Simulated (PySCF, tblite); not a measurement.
# C4H10Cl2GeSi: geometry, infrared bands and NMR shifts

What infrared bands and NMR shifts should C4H10Cl2GeSi (`ClC[SiH2][GeH2][C]1(Cl)CC1`) show?

Computed with tblite 0.8.0 and PySCF 2.14.0, with density-fitted response routines of our own, on a single molecule in the gas phase. Atoms count from 0, in the outputs and in this text.

### 1 The starting structure

18 atoms, charge 0, multiplicity 1; geometry from: force field or distance geometry start.

Bonds of the start (Å): Cl0–C1 1.78, C1–Si2 1.85, Si2–Ge3 2.32, Ge3–C4 1.96, C4–Cl5 1.79, C4–C6 1.50, C6–C7 1.52, C7–C4 1.51, C1–H8 1.11, C1–H9 1.11, Si2–H10 1.46, Si2–H11 1.47, Ge3–H12 1.53, Ge3–H13 1.55, C6–H14 1.12, C6–H15 1.11, C7–H16 1.11, C7–H17 1.12.

### 2 Relaxing the molecule with GFN2-xTB

What the job is given:

```
{"job": {"kind": "relax", "xc": "GFN2-xTB", "basis": "xTB"}, "charge": 0, "multiplicity": 1}
Cl     2.190700     0.537700     2.117300
C      2.393700    -0.429100     0.636600
Si     1.992000     0.591000    -0.852200
Ge    -0.244300     1.219200    -0.779900
C     -1.321600    -0.394600    -0.501000
Cl    -1.305800    -1.660500    -1.764700
C     -1.435700    -0.882900     0.917800
C     -2.619400    -0.211100     0.247600
H      1.733600    -1.320200     0.686100
H      3.448600    -0.773300     0.584700
H      2.827400     1.793800    -0.889800
H      2.209800    -0.209600    -2.064700
H     -0.654000     1.903800    -2.087800
H     -0.454100     2.183100     0.414000
H     -0.949600    -0.244700     1.693600
H     -1.551500    -1.983500     1.051600
H     -2.831000     0.813800     0.617300
H     -3.437400    -0.926600    -0.038100
```

Command:

```bash
OMP_NUM_THREADS=1 python probes_run.py task.json out
```

This one command runs all jobs of the session in turn.

Standard output:

```text
step      E/eV     max force
  0    -717.69803    1.590
  1    -717.86263    0.977
  2    -717.96298    0.637
  3    -717.99985    0.484
  4    -718.04286    0.549
  5    -718.07094    0.450
  6    -718.09239    0.391
  7    -718.10558    0.220
  8    -718.11502    0.230
  9    -718.12297    0.193
 10    -718.12947    0.176
 11    -718.13418    0.171
 12    -718.13875    0.190
 13    -718.14390    0.186
 14    -718.14827    0.136
 15    -718.15066    0.107
 16    -718.15195    0.096
 17    -718.15325    0.092
 18    -718.15504    0.105
 19    -718.15723    0.153
 20    -718.15954    0.145
 21    -718.16186    0.157
 22    -718.16428    0.139
 23    -718.16664    0.143
 24    -718.16881    0.171
 25    -718.17088    0.134
 26    -718.17284    0.114
 27    -718.17448    0.095
 28    -718.17577    0.089
 29    -718.17692    0.089
 30    -718.17823    0.114
 31    -718.17976    0.128
 32    -718.18105    0.082
 33    -718.18184    0.069
 34    -718.18240    0.052
 35    -718.18301    0.070
 36    -718.18371    0.077
 37    -718.18435    0.061
 38    -718.18487    0.056
 39    -718.18539    0.051
 40    -718.18607    0.088
 41    -718.18697    0.104
 42    -718.18791    0.076
 43    -718.18868    0.062
 44    -718.18926    0.050
 45    -718.18973    0.060
 46    -718.19010    0.052
 47    -718.19041    0.042
 48    -718.19076    0.051
 49    -718.19115    0.061
 50    -718.19149    0.061
 51    -718.19167    0.035
 52    -718.19177    0.027
 53    -718.19187    0.031
 54    -718.19199    0.042
 55    -718.19211    0.044
 56    -718.19222    0.030
 57    -718.19232    0.036
 58    -718.19245    0.042
 59    -718.19262    0.046
 60    -718.19277    0.034
 61    -718.19288    0.027
 62    -718.19297    0.025
 63    -718.19307    0.027
 64    -718.19317    0.026
 65    -718.19326    0.030
 66    -718.19336    0.034
 67    -718.19347    0.029
 68    -718.19358    0.028
 69    -718.19366    0.023
 70    -718.19372    0.016
 71    -718.19378    0.020
 72    -718.19388    0.040
 73    -718.19404    0.056
 74    -718.19425    0.056
 75    -718.19447    0.034
 76    -718.19464    0.030
 77    -718.19478    0.037
 78    -718.19494    0.054
 79    -718.19516    0.059
 80    -718.19545    0.056
 81    -718.19571    0.044
 82    -718.19591    0.033
 83    -718.19608    0.036
 84    -718.19627    0.044
 85    -718.19652    0.061
 86    -718.19681    0.043
 87    -718.19702    0.029
 88    -718.19716    0.030
 89    -718.19737    0.041
 90    -718.19763    0.049
 91    -718.19790    0.033
 92    -718.19810    0.027
 93    -718.19825    0.027
 94    -718.19845    0.045
 95    -718.19872    0.052
 96    -718.19912    0.046
 97    -718.19947    0.037
 98    -718.19966    0.034
 99    -718.19983    0.034
100    -718.20003    0.044
101    -718.20021    0.032
102    -718.20033    0.021
103    -718.20039    0.019
104    -718.20045    0.018
105    -718.20054    0.026
106    -718.20069    0.029
107    -718.20086    0.030
108    -718.20098    0.022
109    -718.20104    0.019
110    -718.20107    0.015
111    -718.20111    0.019
112    -718.20115    0.017
113    -718.20119    0.012
114    -718.20122    0.012
115    -718.20124    0.013
116    -718.20129    0.021
117    -718.20136    0.029
118    -718.20146    0.029
119    -718.20154    0.018
120    -718.20158    0.012
121    -718.20160    0.013
122    -718.20164    0.017
123    -718.20168    0.021
124    -718.20172    0.015
125    -718.20176    0.011
126    -718.20178    0.011
127    -718.20181    0.013
128    -718.20184    0.015
129    -718.20186    0.010
130    -718.20187    0.009
```

Hardware: 1 thread of Arm Neoverse N1, shared host.

Relaxation path: (not every step is listed)

```
step  energy from step 0 (eV)  largest force (eV/Å)
   0                   0.0000                1.5901
   1                  -0.1646                0.9772
   2                  -0.2649                0.6366
   3                  -0.3018                0.4843
   4                  -0.3448                0.5488
   5                  -0.3729                0.4504
   6                  -0.3944                0.3912
   7                  -0.4076                0.2201
   8                  -0.4170                0.2295
  19                  -0.4592                0.1530
  30                  -0.4802                0.1144
  41                  -0.4889                0.1042
  52                  -0.4937                0.0270
  63                  -0.4950                0.0274
  74                  -0.4962                0.0556
  85                  -0.4985                0.0614
  96                  -0.5011                0.0461
 107                  -0.5028                0.0297
 118                  -0.5034                0.0294
 125                  -0.5037                0.0114
 126                  -0.5037                0.0107
 127                  -0.5038                0.0134
 128                  -0.5038                0.0149
 129                  -0.5038                0.0104
 130                  -0.5038                0.0086
```

Distances of close pairs at the start and the end, largest changes first:

```
   bond  before (Å)  after (Å)  change (Å)
 C1–Si2       1.849      1.914      +0.065
 C7–H17       1.124      1.080      -0.044
Ge3–H13       1.549      1.511      -0.038
 C6–H14       1.116      1.081      -0.035
 C6–H15       1.115      1.080      -0.035
 C7–H16       1.110      1.082      -0.028
Si2–Ge3       2.324      2.350      +0.026
  C1–H9       1.111      1.086      -0.025
```

The final coordinates are the input of the step that follows.

### 3 Vibrational analysis with GFN2-xTB

What the job is given:

```
{"job": {"kind": "ir", "xc": "GFN2-xTB", "basis": "xTB"}, "charge": 0, "multiplicity": 1}
Cl     1.687062     0.149448     1.851425
C      2.507936    -0.536114     0.426289
Si     2.106176     0.628313    -1.039160
Ge    -0.134842     1.225741    -0.659410
C     -1.260884    -0.338491    -0.248229
Cl    -0.886006    -1.635400    -1.393933
C     -1.656457    -0.762085     1.127672
C     -2.687377    -0.228524     0.185445
H      2.114573    -1.540696     0.292250
H      3.565405    -0.604572     0.664337
H      3.002609     1.783237    -0.941488
H      2.370695    -0.087944    -2.288188
H     -0.809240     1.843041    -1.865480
H     -0.429339     2.221374     0.438256
H     -1.337578    -0.139660     1.952149
H     -1.674272    -1.817346     1.357309
H     -3.079288     0.764851     0.356814
H     -3.407933    -0.918853    -0.227711
```

Standard output:

```text
mode    cm-1     km/mol
  1      20.2      0.71
  2      49.1      2.37
  3      52.9      0.12
  4      62.7      0.99
  5     102.3      0.91
  6     149.2      1.86
  7     206.6      3.49
  8     228.6      7.84
  9     236.3      3.84
 10     330.1      9.63
 11     354.0      8.54
 12     365.2     37.01
 13     414.7      0.45
 14     428.4      6.38
 15     531.6     20.59
 16     603.0    207.29
 17     623.5     61.22
 18     658.5    289.44
 19     676.3     19.16
 20     696.8     77.36
 21     739.0    113.94
 22     746.0     70.19
 23     768.5    185.68
 24     795.7      0.24
 25     864.7    159.54
 26     913.7      2.15
 27     973.1      5.55
 28     993.0     10.80
 29    1064.2      2.75
 30    1070.4      3.82
 31    1079.8      9.23
 32    1097.4      1.18
 33    1140.0      1.30
 34    1176.0      0.31
 35    1324.3      4.21
 36    1425.0      2.58
 37    1429.2     10.03
 38    1469.1      5.18
 39    1887.6    287.55
 40    1947.7    536.34
 41    2238.2    297.69
 42    2248.0    288.84
 43    2999.1      5.82
 44    3010.1      6.64
 45    3057.5     13.35
 46    3064.7      9.69
 47    3081.1      6.38
 48    3092.3     29.96
```

The strongest bands and the atoms that carry them (share of the mass-weighted mode):

```
cm⁻¹  km/mol               atoms
 603   207.3  H13 50 %, H10 33 %
 658   289.4            H12 61 %
 768   185.7  H11 40 %, H10 35 %
 865   159.5  H13 48 %, H12 46 %
1888   287.6  H12 51 %, H13 48 %
1948   536.3  H13 51 %, H12 48 %
2238   297.7            H10 97 %
2248   288.8            H11 97 %
```

### 4 NMR shieldings: PBE0/pcSseg-1

Same as in step 3 but for these lines:

```diff
@@ -1,2 +1,2 @@
-{"job": {"kind": "ir", "xc": "GFN2-xTB", "basis": "xTB"}, "charge": 0, "multiplicity": 1}
+{"job": {"kind": "nmr", "xc": "PBE0", "basis": "pcSseg-1"}, "charge": 0, "multiplicity": 1}
 Cl     1.687062     0.149448     1.851425
```

Level: GIAO PBE0/pcSseg-1 NMR shielding, non-relativistic, gas phase.

Standard output:

```text
coarse grid: 71904 points
cycle   1  E = -3444.0760861969  dE =  1.710e-01  |g| = 8.803e-01  |ddm| = 4.031e+00
cycle   2  E = -3444.0659570263  dE =  1.013e-02  |g| = 8.633e-01  |ddm| = 9.862e-01
cycle   3  E = -3444.1382272709  dE = -7.227e-02  |g| = 9.205e-02  |ddm| = 6.138e-01
cycle   4  E = -3444.1394487561  dE = -1.221e-03  |g| = 2.931e-02  |ddm| = 1.231e-01
cycle   5  E = -3444.1396643755  dE = -2.156e-04  |g| = 6.836e-03  |ddm| = 3.994e-02
cycle   6  E = -3444.1396736759  dE = -9.300e-06  |g| = 2.659e-03  |ddm| = 8.883e-03
final grid: 147008 points
cycle   7  E = -3444.1397564812  dE =  1.963e-06  |g| = 3.973e-03  |ddm| = 7.089e-03
cycle   8  E = -3444.1397505068  dE =  5.974e-06  |g| = 6.345e-03  |ddm| = 9.851e-03
cycle   9  E = -3444.1397602235  dE = -9.717e-06  |g| = 2.664e-04  |ddm| = 6.193e-03
cycle  10  E = -3444.1397602413  dE = -1.783e-08  |g| = 4.502e-05  |ddm| = 3.780e-04
cycle  11  E = -3444.1397602416  dE = -2.510e-10  |g| = 5.329e-06  |ddm| = 3.175e-05
converged SCF energy = -3444.1397602416

GIAO shielding tensors (ppm)
atom      isotropic    diamagn.    paramagn.     s11        s22        s33       span
  0 Cl     871.234    1149.187    -277.953    735.850    846.780   1031.072    295.222
  1 C      157.864     252.784     -94.920    134.434    143.314    195.845     61.412
  2 Si     400.932     878.667    -477.736    335.023    410.632    457.140    122.117
  3 Ge    1520.795    2755.261   -1234.466   1382.204   1481.042   1699.139    316.935
  4 C      151.283     249.773     -98.490    111.418    125.587    216.845    105.427
  5 Cl     774.859    1148.783    -373.924    553.722    687.877   1082.977    529.255
  6 C      166.939     248.290     -81.351    123.442    175.337    202.038     78.596
  7 C      168.851     256.903     -88.052    127.873    176.266    202.415     74.542
  8 H       28.275      31.004      -2.730     24.969     25.681     34.174      9.205
  9 H       28.465      28.029       0.436     22.335     26.401     36.659     14.324
 10 H       27.374      27.778      -0.404     23.266     25.137     33.719     10.453
 11 H       27.155      27.548      -0.393     23.182     24.678     33.606     10.424
 12 H       27.540      29.230      -1.690     20.204     23.243     39.173     18.970
 13 H       27.826      30.030      -2.204     22.031     22.373     39.075     17.044
 14 H       30.545      30.987      -0.442     24.694     28.690     38.251     13.557
 15 H       30.584      30.544       0.039     25.795     27.366     38.589     12.794
 16 H       30.820      32.002      -1.183     24.004     28.568     39.887     15.884
 17 H       30.583      31.916      -1.333     24.675     27.644     39.429     14.754
```

Wall time 1.7 min (1 thread of Arm Neoverse N1, shared host); peak memory 1 GiB.

The references, computed at this level on geometries of the same kind, shield at (ppm): ¹H TMS 31.72, ¹³C TMS 186.9, ²⁹Si TMS 349.2, ⁷³Ge GeMe4 1331, ³⁵Cl HCl 950. Their shielding less the atom's gives the shift. The references are single molecules in the gas phase. Atoms listed in one row are averaged.

```
   atoms                                   environment  σ (ppm)  δ (ppm)
      C4  three-membered-ring carbon bearing a halogen    151.3     35.6
      C1                   sp3 CH2 bonded to Cl and Si    157.9     29.1
  C6, C7                    three-membered-ring carbon    167.9     19.0
H10, H11         hydrogen on a silicon bonded to C, Ge    27.26     4.45
H12, H13       hydrogen on a germanium bonded to C, Si    27.68     4.03
  H8, H9    hydrogen on an sp3 CH2 bonded to Cl and Si    28.37     3.35
H15, H17      hydrogen on a three-membered-ring carbon    30.58     1.13
H14, H16      hydrogen on a three-membered-ring carbon    30.68     1.03
     Cl5                          chlorine bonded to C      775      175
     Cl0                          chlorine bonded to C      871       79
     Si2                  silicon bonded to C, Ge, 2 H    400.9    -51.8
     Ge3                germanium bonded to C, Si, 2 H     1521     -190
```

Charges from the same density, by scheme (e):

```
 atoms  Mulliken    IAO  Hirshfeld  ESP fit
   Cl0     -0.16  -0.09      -0.03    -0.14
    C1     -0.49  -0.52      -0.12    -0.44
   Si2      0.56   0.50       0.25     0.39
   Ge3      0.15   0.35       0.21     0.01
    C4     -0.63  -0.21      -0.06     0.06
   Cl5     -0.10  -0.10      -0.05    -0.13
C6, C7     -0.12  -0.28      -0.10    -0.33
```

Mayer bond orders: Cl0–C1 0.94, C1–Si2 0.85, Si2–Ge3 0.89, Ge3–C4 0.73, C4–Cl5 1.00, C4–C6 0.91, C6–C7 0.97, C7–C4 0.92.

Ring of atoms C4, C6, C7: NICS(0) -42.2, NICS(1) -8.2, NICS(1)zz -20.5 ppm (means of both faces).

In rings of three or four atoms NICS is ruled by the nearby σ bonds, so it says little on aromaticity.

### 5 Summary of results

| quantity | value |
| --- | --- |
| strongest single infrared mode (GFN2-xTB) | 1948 cm⁻¹, 536 km/mol |
| zero-point energy (GFN2-xTB) | 75.0 kcal/mol |
| ¹³C shifts against TMS (PBE0/pcSseg-1, means over atoms taken as alike) | 35.6, 29.1, 19.0 ppm |
| ¹H shifts against TMS (PBE0/pcSseg-1, means over atoms taken as alike) | 4.45, 4.03, 3.35, 1.13, 1.03 ppm |
| ³⁵Cl shifts against HCl (PBE0/pcSseg-1) | 175, 79 ppm |
| ²⁹Si shifts against TMS (PBE0/pcSseg-1) | -51.8 ppm |
| ⁷³Ge shifts against GeMe4 (PBE0/pcSseg-1) | -190 ppm |

In words: Relaxing lowered the energy by 0.504 eV in 130 steps; the close pair that moved most is C1–Si2, from 1.849 to 1.914 Å. No mode is imaginary among the 48: a minimum at this level. The strongest single mode, at 1948 cm⁻¹, moves mainly H13 and H12. Unscaled tight-binding wavenumbers are off by several per cent, some by more. Its intensities can rank the bands wrongly. At PBE0/pcSseg-1: The widest tensor belongs to Cl5: span 529 ppm, with a paramagnetic part of -374 ppm. Spin-orbit coupling is left out, which matters for shieldings and couplings at and beside the heavy atoms.
